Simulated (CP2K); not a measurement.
# GeH2O2 (SMILES [OH][Ge][OH]) at AM1

Aim: the vertical singlet–triplet gap of GeH2O2 at AM1, from 2 runs. 

The results are computed with CP2K 2026.2.

6 further runs of the same task are left out: 6 set aside as unsound or not needed.

### 1 The structure to begin with

The species is GeH2O2 (5 atoms), meant as a singlet with charge 0. As SMILES, `[OH][Ge][OH]`. Geometry: relaxed at PBE0-D4/def2-TZVP. This is one conformer, not always the lowest.

Bond lengths: O1–Ge2 1.790 Å, Ge2–O3 1.790 Å, O1–H4 0.961 Å, O3–H5 0.961 Å. Angles: O1–Ge2–O3 102.4°, Ge2–O1–H4 118.8°, Ge2–O3–H5 118.8°.

### 2 A single-point energy at AM1

mol.inp reads:

```
&GLOBAL
   PROJECT_NAME mol
   RUN_TYPE ENERGY
   PRINT_LEVEL MEDIUM
&END GLOBAL

&FORCE_EVAL
   METHOD QUICKSTEP
   &DFT
      CHARGE 0
      MULTIPLICITY 1
      &QS
         METHOD AM1
         EPS_DEFAULT 1.0E-10
         &SE
            &COULOMB
               CUTOFF [angstrom] 50
               RC_RANGE [angstrom] 0
            &END COULOMB
            &EXCHANGE
               CUTOFF [angstrom] 50
               RC_RANGE [angstrom] 0
            &END EXCHANGE
         &END SE
      &END QS
      &POISSON
         PERIODIC NONE
         POISSON_SOLVER ANALYTIC
      &END POISSON
      ! SCF settings
      &SCF
         SCF_GUESS ATOMIC
         EPS_SCF 1.0E-06
         MAX_SCF 150
         &DIAGONALIZATION
            ALGORITHM STANDARD
         &END DIAGONALIZATION
         &MIXING
            METHOD DIRECT_P_MIXING
            ALPHA 0.4
         &END MIXING
      &END SCF
      ! extra output
      &PRINT
         &MOMENTS
            PERIODIC F
            REFERENCE COM
            MAX_MOMENT 1
         &END MOMENTS
         &MO ON
            ENERGIES T
            OCCUPATION_NUMBERS T
            NDIGITS 6
            &EACH
               QS_SCF 0
            &END EACH
            ADD_LAST NUMERIC
         &END MO
         &HIRSHFELD OFF
         &END HIRSHFELD
      &END PRINT
   &END DFT
   &SUBSYS
      &CELL
         ABC [angstrom] 12.7 11.4 11.8
         PERIODIC NONE
      &END CELL
      &COORD
         O     -1.341000    -0.099500    -0.377400
         Ge    -0.316400    -0.895800     0.855300
         O      1.281900    -0.142300     0.570200
         H     -0.940900     0.550800    -0.961500
         H      1.366400     0.513200    -0.127900
      &END COORD
      &TOPOLOGY
         &CENTER_COORDINATES
         &END CENTER_COORDINATES
      &END TOPOLOGY
   &END SUBSYS
&END FORCE_EVAL
```

On the command line:

```bash
$ OMP_NUM_THREADS=1 cp2k.psmp mol.inp > mol.out
```

Standard output (excerpt; [...] marks lines left out):

```text
CP2K| version string:                                       CP2K version 2026.2
[...]
 GLOBAL| Method name                                                        CP2K
[...]
 GLOBAL| Run type                                                         ENERGY
[...]
                             - Atoms:                                          5
[...]
                             - Spherical basis functions:                     14
[...]
 Number of electrons:                                                         18
[...]
     1 P_Mix/Diag. 0.40E+00    0.0     0.65937727       -24.1873623347 -2.42E+01
[...]
    16 DIIS/Diag.  0.16E-06    0.0     0.00000073       -27.6314099066 -5.15E-11
  *** SCF run converged in    16 steps ***
  Core-core repulsion energy [eV]:                            750.14120756626892
  Core Hamiltonian energy [eV]:                             -1279.59795047219018
  Two-electron integral energy [eV]:                         -444.86431712079207
  Electronic energy [eV]:                                   -1502.03010903258610
  Total energy [eV]:                                         -751.88890146631729
  Atomic reference energy [eV]:                               747.26561974160381
  Heat of formation [kcal/mol]:                              -106.61541780021825
[...]
 SE_DIPOLE| Moment [Debye]         -0.38311152      -1.02973500       1.01416955
 SE_DIPOLE| Derivative [a.u.]       0.00000000       0.00000000       0.00000000
 ENERGY| Total FORCE_EVAL ( QS ) energy [hartree]            -27.631409906598982
[...]
```

Wall time 0.2 s (1 thread of Arm Neoverse V2, shared host).

### 3 The triplet

gas.inp reads:

```
&GLOBAL
   PROJECT_NAME gas
   RUN_TYPE ENERGY
   PRINT_LEVEL MEDIUM
&END GLOBAL

&FORCE_EVAL
   METHOD Quickstep
   &DFT
      MULTIPLICITY 3
      UKS T
      ! Quickstep
      &QS
         METHOD AM1
         EPS_DEFAULT 1.0E-10
         &SE
            &COULOMB
               CUTOFF [angstrom] 50
               RC_RANGE [angstrom] 0
            &END COULOMB
            &EXCHANGE
               CUTOFF [angstrom] 50
               RC_RANGE [angstrom] 0
            &END EXCHANGE
         &END SE
      &END QS
      ! no periodic images
      &POISSON
         PERIODIC NONE
         POISSON_SOLVER ANALYTIC
      &END POISSON
      &SCF
         SCF_GUESS ATOMIC
         EPS_SCF 1.0E-06
         MAX_SCF 150
         &DIAGONALIZATION
            ALGORITHM STANDARD
         &END DIAGONALIZATION
         &MIXING
            METHOD DIRECT_P_MIXING
            ALPHA 0.4
         &END MIXING
      &END SCF
      ! extra output
      &PRINT
         &MOMENTS
            PERIODIC F
            REFERENCE COM
            MAX_MOMENT 1
         &END MOMENTS
         &MO ON
            ENERGIES T
            OCCUPATION_NUMBERS T
            NDIGITS 6
            &EACH
               QS_SCF 0
            &END EACH
            ADD_LAST NUMERIC
         &END MO
         &HIRSHFELD OFF
         &END HIRSHFELD
      &END PRINT
   &END DFT
   ! atoms, cell and kinds
   &SUBSYS
      ! box in angstrom
      &CELL
         ABC 12.7 11.4 11.8
         PERIODIC NONE
      &END CELL
      &COORD
         O     -1.341000    -0.099500    -0.377400
         Ge    -0.316400    -0.895800     0.855300
         O      1.281900    -0.142300     0.570200
         H     -0.940900     0.550800    -0.961500
         H      1.366400     0.513200    -0.127900
      &END COORD
      &TOPOLOGY
         &CENTER_COORDINATES
         &END CENTER_COORDINATES
      &END TOPOLOGY
   &END SUBSYS
&END FORCE_EVAL
```

On the command line:

```bash
$ OMP_NUM_THREADS=1 cp2k.psmp -i gas.inp -o gas.out
```

Standard output (excerpt; [...] marks lines left out):

```text
CP2K| version string:                                       CP2K version 2026.2
[...]
 GLOBAL| Method name                                                        CP2K
[...]
 GLOBAL| Run type                                                         ENERGY
[...]
                             - Atoms:                                          5
[...]
                             - Spherical basis functions:                     14
[...]
 Number of electrons:                                                         10
[...]
     1 P_Mix/Diag. 0.40E+00    0.0     0.44963507       -24.1873623347 -2.42E+01
[...]
    15 DIIS/Diag.  0.24E-06    0.0     0.00000075       -27.6061680164 -5.10E-11
  *** SCF run converged in    15 steps ***
  Core-core repulsion energy [eV]:                            750.14120756626892
  Core Hamiltonian energy [eV]:                             -1267.29521783221617
  Two-electron integral energy [eV]:                         -468.09604887184588
  Electronic energy [eV]:                                   -1501.34324226813919
  Total energy [eV]:                                         -751.20203470187028
  Atomic reference energy [eV]:                               747.26561974160381
  Heat of formation [kcal/mol]:                               -90.77589266958432
[...]
 SE_DIPOLE| Moment [Debye]          0.01584809       0.04774114      -0.04147887
 SE_DIPOLE| Derivative [a.u.]       0.00000000       0.00000000       0.00000000
 ENERGY| Total FORCE_EVAL ( QS ) energy [hartree]            -27.606168016364080
[...]
```

It took 0.22 s on 1 thread of Arm Neoverse V2, shared host.

### 4 What came out

Level: AM1.

```
                                        quantity            value
                           singlet: total energy     -27.63141 Eh
                          singlet: dipole moment           1.50 D
                            singlet: HOMO energy         -8.77 eV
                      singlet: heat of formation  -106.6 kcal/mol
                           triplet: total energy     -27.60617 Eh
                          triplet: dipole moment           0.07 D
     triplet: HOMO energy (highest over α and β)         -7.98 eV
                      triplet: heat of formation   -90.8 kcal/mol
vertical energy of the triplet above the singlet         0.687 eV
```

What this shows: At this shape the triplet lies 0.69 eV (66.3 kJ/mol) above the singlet.
